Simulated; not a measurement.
# LuAlP2 (ordered alloy on rocksalt lattice): the dielectric function from several functionals, part 2 of 2

Aim: the dielectric function of LuAlP2 (ordered alloy on rocksalt lattice) in the independent-particle picture, and how it depends on the functional. Plan: optics with PBE on 6×6×6; optics with r2SCAN on 6×6×6.

Plane waves, PAW; no local fields, no excitons; no spin-orbit coupling unless a run is so named. The steps go on from the part before.

## 3. Optics, r2SCAN

input.yaml

```yaml
crystal:
  lattice:
    - [1.8762713707, 1.083265781, 6.0868318965]
    - [-1.8762713707, 1.083265781, 6.0868318965]
    - [0.0, -2.1665315619, 6.0868318965]
  atoms:
    - { symbol: Al, position: [1.0, 0.0, 0.0] }
    - { symbol: Lu, position: [0.5, 0.5, 0.5] }
    - { symbol: P, position: [0.2588714076, 0.2588714076, 0.2588714076] }
    - { symbol: P, position: [0.7411285924, 0.7411285924, 0.7411285924] }
kpoints:
  mp_grid: { grid: [6, 6, 6] }
hamiltonian:
  xc: r2scan
scf:
  occupations: { method: fermi_dirac, width: 0.02 }
output:
  optics:
    e_range: [0, 12]
    de: 0.05
    sigma: 0.1
    bands: { spectra_wanted_up_to: 12 }
```

The run is started by

```bash
> dft run input.yaml --threads 4 --pin off --max-ram 3686MiB --backend cpu --events-out ev --progress --plain --runs-dir out
```

What it wrote:

```text
Warning: RAYON_NUM_THREADS=4 ignored (pool sized by the plan → 4); use --threads N
basis.fft_grid_basis auto: the FFT boxes are laid along the combinations [[1, 0, -1], [0, 1, -1], [0, 0, 1]] of the cell's own vectors, 3.753, 3.753 and 6.461 Å long. The dense box has 30×30×48 points. Along the cell's own vectors, as sized, it would have 48×48×48, 2.56 times as many. Of the 12 symmetry operations that the crystal satisfies within crystal.symmetry.tolerance (time reversal apart; of a slab, those that keep its plane) the dense box along the cell's own vectors carries 12, and the one as laid loses 8 of those. basis.fft_grid_basis: typed keeps the cell's own vectors: state it where this run's energies or levels are differenced outside the engine with another run's, or held beside a run that keeps those vectors.
Engine: dft, aarch64-unknown-linux-gnu
Pseudopotentials: kind: paw
Pseudopotential: Al, paw, valence charge 3, recommended cutoff 500 eV (meta_gga), Al.paw
Pseudopotential: Lu, paw, valence charge 25, recommended cutoff 500 eV (meta_gga), Lu.paw
Pseudopotential: P, paw, valence charge 5, recommended cutoff 500 eV (meta_gga), P.paw
Functional definition: r2SCAN
  parameter k0 = 0.174
  parameter k1 = 0.065
  parameter a1 = 4.9479
  exchange = r2scan_x(k0 = k0, k1 = k1, a1 = a1)
  correlation = r2scan_c
Crystal: 4 atoms, lattice volume = 74.229 Å³
Basis set: ecut = 500 eV, 1901 PW (Γ), FFT grids on a1−a3, a2−a3, a3, exchange–correlation on 120×120×192 points (64 copies of the dense FFT grid, shifted against one another)
Bands: 23, of which v1, the nominal top of the filled ones, is band 19 counted from 1 (18 counted from 0)
Symmetry: 12 space group operations
Space group: R-3m (ITA 166), of the structure as read, at distance tolerance 4.2e-5 Å
k-points: 32 of 216
Non-local potential: Al, projectors of the file, l = 0: 2, l = 1: 2, l = 2: 1
Non-local potential: Lu, projectors of the file, l = 0: 3, l = 1: 2, l = 2: 2, l = 3: 3
Non-local potential: P, projectors of the file, l = 0: 2, l = 1: 2, l = 2: 2
PAW form: soft (Blöchl's): semilocal exchange-correlation on the pseudo side does not see the compensation charge
PAW frozen core: Al, regenerated for the run's functional (the file was generated under x = pbe(κ = 0.804, μ = 0.2195149727645171), c = pbe(β = 0.06672455060314922))
PAW frozen core: Lu, regenerated for the run's functional (the file was generated under x = pbe(κ = 0.804, μ = 0.2195149727645171), c = pbe(β = 0.06672455060314922))
PAW frozen core: P, regenerated for the run's functional (the file was generated under x = pbe(κ = 0.804, μ = 0.2195149727645171), c = pbe(β = 0.06672455060314922))
PAW one-centre angular grid: Al, 302 points (default); XC on 160 Gauss nodes
PAW one-centre angular grid: Lu, 974 points (default); XC on 160 Gauss nodes
PAW one-centre angular grid: P, 302 points (default); XC on 160 Gauss nodes
Initial density: superposition of atomic densities (neutral atoms: chi_scale 0, normalization atom), corrected by the library's trained network
Initial wavefunctions: pseudopotential atomic-orbital guess
Functional: x = r2scan, c = r2scan; τ floored in thin density (d = 2e-4 eV/Å³)
SCF iter   1: F=—  HF=-16806.377954 eV  |F-HF|=—  |Δ(HF+E_count)|=         —  Δρ=7.88e-3  dr2=3.90e-2  dr2_τ=3.57e-2  ethr=1.77e-3  ⟨swp⟩=7.3  Hψ=3707  notcnv=0
preconditioner: auto → Resta (q_TF=auto, 2.440 Å⁻¹)  ε∞=9.5  [insulator: Δε(μ)=0.181 eV  Ē_g=8.117 eV  σ=0.020 eV  W_gap=0.67  n_scr=22 (ndim 8)  ℏωp=23.6 eV  f_vac=0.000  D(μ)=0.31/eV (n_scr^D=0)  ε∞_Penn≈9.5]
SCF iter   2: F=—  HF=-16806.455657 eV  |F-HF|=—  |Δ(HF+E_count)|=   7.77e-2  Δρ=5.77e-3  dr2=2.74e-2  dr2_τ=3.27e-3  ethr=1.03e-4  ⟨swp⟩=3.1  Hψ=1857  notcnv=0
SCF iter   3: F=—  HF=-16806.443259 eV  |F-HF|=—  |Δ(HF+E_count)|=   1.24e-2  Δρ=3.57e-3  dr2=1.15e-2  dr2_τ=2.41e-4  ethr=7.21e-5  ⟨swp⟩=2.8  Hψ=1498  notcnv=0
SCF iter   4: F=—  HF=-16806.442490 eV  |F-HF|=—  |Δ(HF+E_count)|=   7.69e-4  Δρ=9.27e-4  dr2=9.48e-4  dr2_τ=2.99e-5  ethr=3.02e-5  ⟨swp⟩=3.0  Hψ=1664  notcnv=0
SCF iter   5: F=—  HF=-16806.442545 eV  |F-HF|=—  |Δ(HF+E_count)|=   5.51e-5  Δρ=2.13e-4  dr2=3.07e-5  dr2_τ=1.70e-6  ethr=2.50e-6  ⟨swp⟩=2.0  Hψ=1252  notcnv=0
SCF iter   6: F=—  HF=-16806.442554 eV  |F-HF|=—  |Δ(HF+E_count)|=   8.26e-6  Δρ=7.37e-5  dr2=4.81e-6  dr2_τ=9.28e-8  ethr=8.08e-8  ⟨swp⟩=2.1  Hψ=1139  notcnv=0
SCF iter   7: F=—  HF=-16806.442555 eV  |F-HF|=—  |Δ(HF+E_count)|=   1.34e-6  Δρ=2.06e-5  dr2=3.54e-7  dr2_τ=7.42e-9  ethr=1.26e-8  ⟨swp⟩=2.0  Hψ=1216  notcnv=0
SCF iter   8: F=—  HF=-16806.442554 eV  |F-HF|=—  |Δ(HF+E_count)|=   8.79e-7  Δρ=4.16e-6  dr2=2.15e-8  dr2_τ=5.80e-10  ethr=9.33e-10  ⟨swp⟩=2.0  Hψ=1217  notcnv=0
SCF iter   9: F=—  HF=-16806.442554 eV  |F-HF|=—  |Δ(HF+E_count)|=   1.38e-9  Δρ=7.35e-7  dr2=3.59e-10  dr2_τ=8.46e-11  ethr=5.66e-11  ⟨swp⟩=2.0  Hψ=1210  notcnv=0
SCF iter  10: F=—  HF=-16806.442554 eV  |F-HF|=—  |Δ(HF+E_count)|=  3.64e-11  Δρ=1.74e-7  dr2=2.88e-11  dr2_τ=2.27e-12  ethr=1.00e-12  ⟨swp⟩=2.0  Hψ=1345  notcnv=0
SCF iter  11: F=-16806.442554 eV  HF=-16806.442554 eV  |F-HF|=7.28e-12  |Δ(HF+E_count)|=  1.46e-11  Δρ=4.61e-8  dr2=1.57e-12  dr2_τ=1.01e-13  ethr=1.00e-12  ⟨swp⟩=4.0  Hψ=2602  notcnv=0
SCF 1 converged in 11 iterations: F = -16806.442554 eV  dr2 = 1.57e-12
NSCF: frozen V_eff on 32 k-points
Optics k sum: 0 of 32 k-points
[...]
output.optics: what the bands over the 45 summed would add to eps1, eps2 and the energy-loss function is held between a lower and an upper bound (7 Lanczos steps). eps1, eps2 and their loss function (loss_summed_bands) are given on every row as the summed bands alone make them. Along an axis, on a row where the two bounds hold the loss function to about 1 % of the greater of itself and 0.5 % of |1/eps|, its cell (loss_completed) is given, with the completed eps1 and eps2 that it is formed of (a cell that is left empty reads nan in the table and null in the record). The two bounds hold it so along every axis on all 240 rows up to 12.000 eV. The run works to bound the rows up to 12.000 eV and no higher ones: a peak of the loss function over that energy may be left empty with no warning. To have the run work for it, set output.optics.bands.spectra_wanted_up_to to a higher energy. perfect_screening_sum, loss_f_sum_n_eff and, beside carriers, perfect_screening_limit are those of loss_summed_bands: over the bounded function the two sums would run over rows that are not all bounded, and lack what the bands left out lay past the top of the energy grid. Bounded is said of the bands left out alone, which are those that the basis at basis.ecutwfc holds: it says nothing of that cutoff, of the k-point mesh, of what the sum inside its cells errs by (eps2_relative_error), of the factors of all_electron_strengths, nor of how far the SCF is converged. The bands left out are taken at the k-points, and what their mean over the points' cells stands off that by is in neither bound: the run's estimate of it, which the test of a row counts in, is 0.01 % of |eps| at the most among the values given; where the mean stood off by over 0.5 % the points' spread read 0.1 to 3 times that
SCF converged after 11 iterations
Free energy (F): -16806.442554 eV
Harris-Foulkes:  -16806.442554 eV  (|F-HF|=7.28e-12)
Internal energy: -16806.442200 eV  (E = F + TS)
E sigma→0 (E₀):  -16806.442377 eV
Entropy (-TS):   -0.000354 eV (-0.088 meV/atom)
Fermi energy:    10.978468 eV
--- Per-component energies (eV) ---
  E_band       = -17.631652
  E_kinetic    = 587.528327
  E_local      = -8472.628776  (includes V_loc(G=0)·N_el)
  E_nonlocal   = 645.078131
  E_hartree    = 3656.390013
  E_xc         = -371.384438
  E_vxc        = -457.673243  (∫ρ·V_xc dr)
  E_paw        = -9007.757800  (= ΣΔE_a)
  E_vpaw       = 344.430797  (= ΣTr[D̂ρ^β])
  E_aug_tail   = 0.000014  (compensation charges beyond the density's cutoff)
  E_vtau       = 22.852997  (kinetic-family band-sum trace: ∫τ·v_τ [+ j·A + Jᵃ·Aᵃ] dr)
  E_ewald      = -3844.103403
  E_core_change = 0.435731  (= ΣΔE_core)
  E_smearing   = -0.000354  (= −TS)
  E_closure    = 0.000000  (closes the sum)
  Σ components = -16806.442554   (vs F -16806.442554, Δ=0.00e0)
--- Band table (eV; the first three rows and the last of 32) ---
  k-point 0: bands = ["-46.8616", "-16.9941", "-16.8316", "-16.8316", "-2.0841", "0.6304", "4.6052", "5.9486", "5.9501", "5.9501", "5.9809", "6.0001", "6.0001", "6.0394", "9.0986", "9.0986", "10.7756", "10.7756", "11.3635", "13.1232", "13.4360", "13.4360", "14.3681"]
  k-point 1: bands = ["-46.8599", "-16.9839", "-16.8818", "-16.8430", "-1.7109", "0.6995", "5.0406", "5.9455", "5.9584", "5.9656", "5.9850", "5.9983", "6.0049", "6.0243", "7.8774", "8.8092", "9.1795", "10.3910", "10.4833", "12.9613", "13.2895", "14.3888", "14.4170"]
  k-point 2: bands = ["-46.8565", "-16.9811", "-16.9623", "-16.8656", "-0.7384", "0.8693", "5.3450", "5.9264", "5.9719", "5.9797", "5.9961", "5.9973", "6.0032", "6.0643", "6.5429", "7.1537", "8.1739", "9.1871", "10.1945", "12.6091", "12.8792", "14.3738", "15.5547"]
  k-point 31: bands = ["-46.8615", "-16.9951", "-16.8316", "-16.8316", "-1.5247", "-0.5212", "5.7841", "5.9478", "5.9478", "5.9779", "5.9998", "5.9998", "6.0394", "7.4840", "7.6943", "9.3454", "9.3454", "10.4373", "10.4373", "13.2253", "13.2253", "13.3151", "14.5242"]
```

Wall time 53 s (4 threads of Arm Neoverse V2, shared host); peak memory 1.2 GiB.

optics.tsv begins:

```
# eps2_relative_error = 0.0022
# drude_weight_relative_error = 0.0171
# drude_damping_ev = 0e0
# drude_plasma_energy_squared_ev2(xx yy zz xy xz yz) = 0.832955 0.832955 2.282278 -0.000000 -0.000000 0.000000
# drude_plasma_energy_ev(xx yy zz) = 0.912664 0.912664 1.510721
# f_sum_n_eff(xx yy zz) = 23.069192 23.069192 23.049478 of n_electrons = 38.000000
# n_bands = 45
# n_bands_set_by = photon_energy
# valid_up_to_ev = 20.003694
```

The dielectric function from optics.tsv (yy equals xx), one row in 15 (narrow peaks fall between the rows):

```csv
E (eV),ε₂ xx,ε₂ zz,ε₁ xx,ε₁ zz
0.10,0.00,0.00,-68.29,-212.42
0.85,0.11,0.56,13.85,13.28
1.60,0.83,3.10,20.38,24.48
2.35,16.66,24.08,19.59,17.34
3.10,20.93,16.32,9.48,11.89
3.85,15.13,16.32,7.44,5.93
4.60,13.46,15.89,2.66,0.30
5.35,14.92,14.89,-0.08,-3.20
6.10,10.79,9.36,-5.34,-4.97
6.85,7.39,5.99,-5.17,-5.10
7.60,4.18,4.09,-4.86,-2.68
8.35,3.34,3.62,-3.27,-3.57
9.10,2.84,2.65,-2.97,-2.52
9.85,2.46,2.49,-2.52,-2.40
10.60,1.86,2.04,-2.44,-2.43
11.35,1.08,1.23,-1.80,-1.84
```

Tallest peaks of ε₂ (mean of the periodic axes): 19.1 at 2.35 eV, 19.4 at 3.10 eV, 17.0 at 4.20 eV.

## 4. Comparison

| level | mesh | tallest peak of ε₂ | time |
| --- | --- | --- | --- |
| PBE | 6×6×6 | 22.4 at 2.70 eV | 51 s |
| r2SCAN | 6×6×6 | 19.4 at 3.10 eV | 53 s |

## 5. Summary of results

The summary covers parts 1 to 2.

| quantity | value |
| --- | --- |
| tallest peak of ε₂, PBE | 22.4 at 2.70 eV |
| tallest peak of ε₂, r2SCAN | 19.4 at 3.10 eV |

**Reading.** The bands overlap (by 0.4 to 0.6 eV on the mesh), so no ε∞ is quoted there; free carriers add a Drude term, which without damping shows in ε₁ alone. For such bands the peaks and the Drude weight on a 6×6×6 mesh aren't converged.
